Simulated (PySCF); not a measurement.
# C3H7BrOSi: the cost of one run

Programs: PySCF 2.14.0, with density-fitted response routines of our own. Each step states its level of theory. These are calculated values for one molecule in the gas phase, unless marked as measured. Atoms are numbered from 0 throughout.

## 1. The starting structure

13 atoms, charge 0, multiplicity 1; geometry from: GFN2-xTB.

Bonds of the start (Å): Br0–Si1 2.19, Si1–O2 1.61, O2–C3 1.38, C3–C4 1.49, C4–C5 1.50, C5–C3 1.50, Si1–H6 1.46, Si1–H7 1.45, C3–H8 1.08, C4–H9 1.08, C4–H10 1.08, C5–H11 1.08, C5–H12 1.08.

## 2. Relaxing the molecule at PBE0-D3(BJ)/def2-SVP

The job: settings as JSON, then the geometry in Å.

```
{"job": {"xc": "PBE0", "basis": "def2-SVP", "d3": "d3bj", "grid": 1, "kind": "geom"}, "charge": 0, "multiplicity": 1}
Br     2.823680    -0.675140     2.356170
Si     2.005070     0.598200     0.773110
O      0.506600     0.026800     0.683720
C     -0.528990     0.336860    -0.174280
C     -1.824330    -0.378620     0.027120
C     -0.964680    -0.697920    -1.163920
H      2.787770     0.379620    -0.433820
H      2.049040     1.976890     1.235200
H     -0.540820     1.379450    -0.473600
H     -2.740230     0.170380    -0.123450
H     -1.862120    -1.105600     0.823280
H     -0.436270    -1.638840    -1.160220
H     -1.283510    -0.371080    -2.141460
```

Command:

```
> OMP_NUM_THREADS=1 python probes_run.py task.json out
```

This one command runs all jobs of the session in turn.

Q: Estimate the wall time and peak memory of this first job on 1 thread of Arm Neoverse V2, shared host.

About 1.9 min, with a peak of 0.54 GiB.
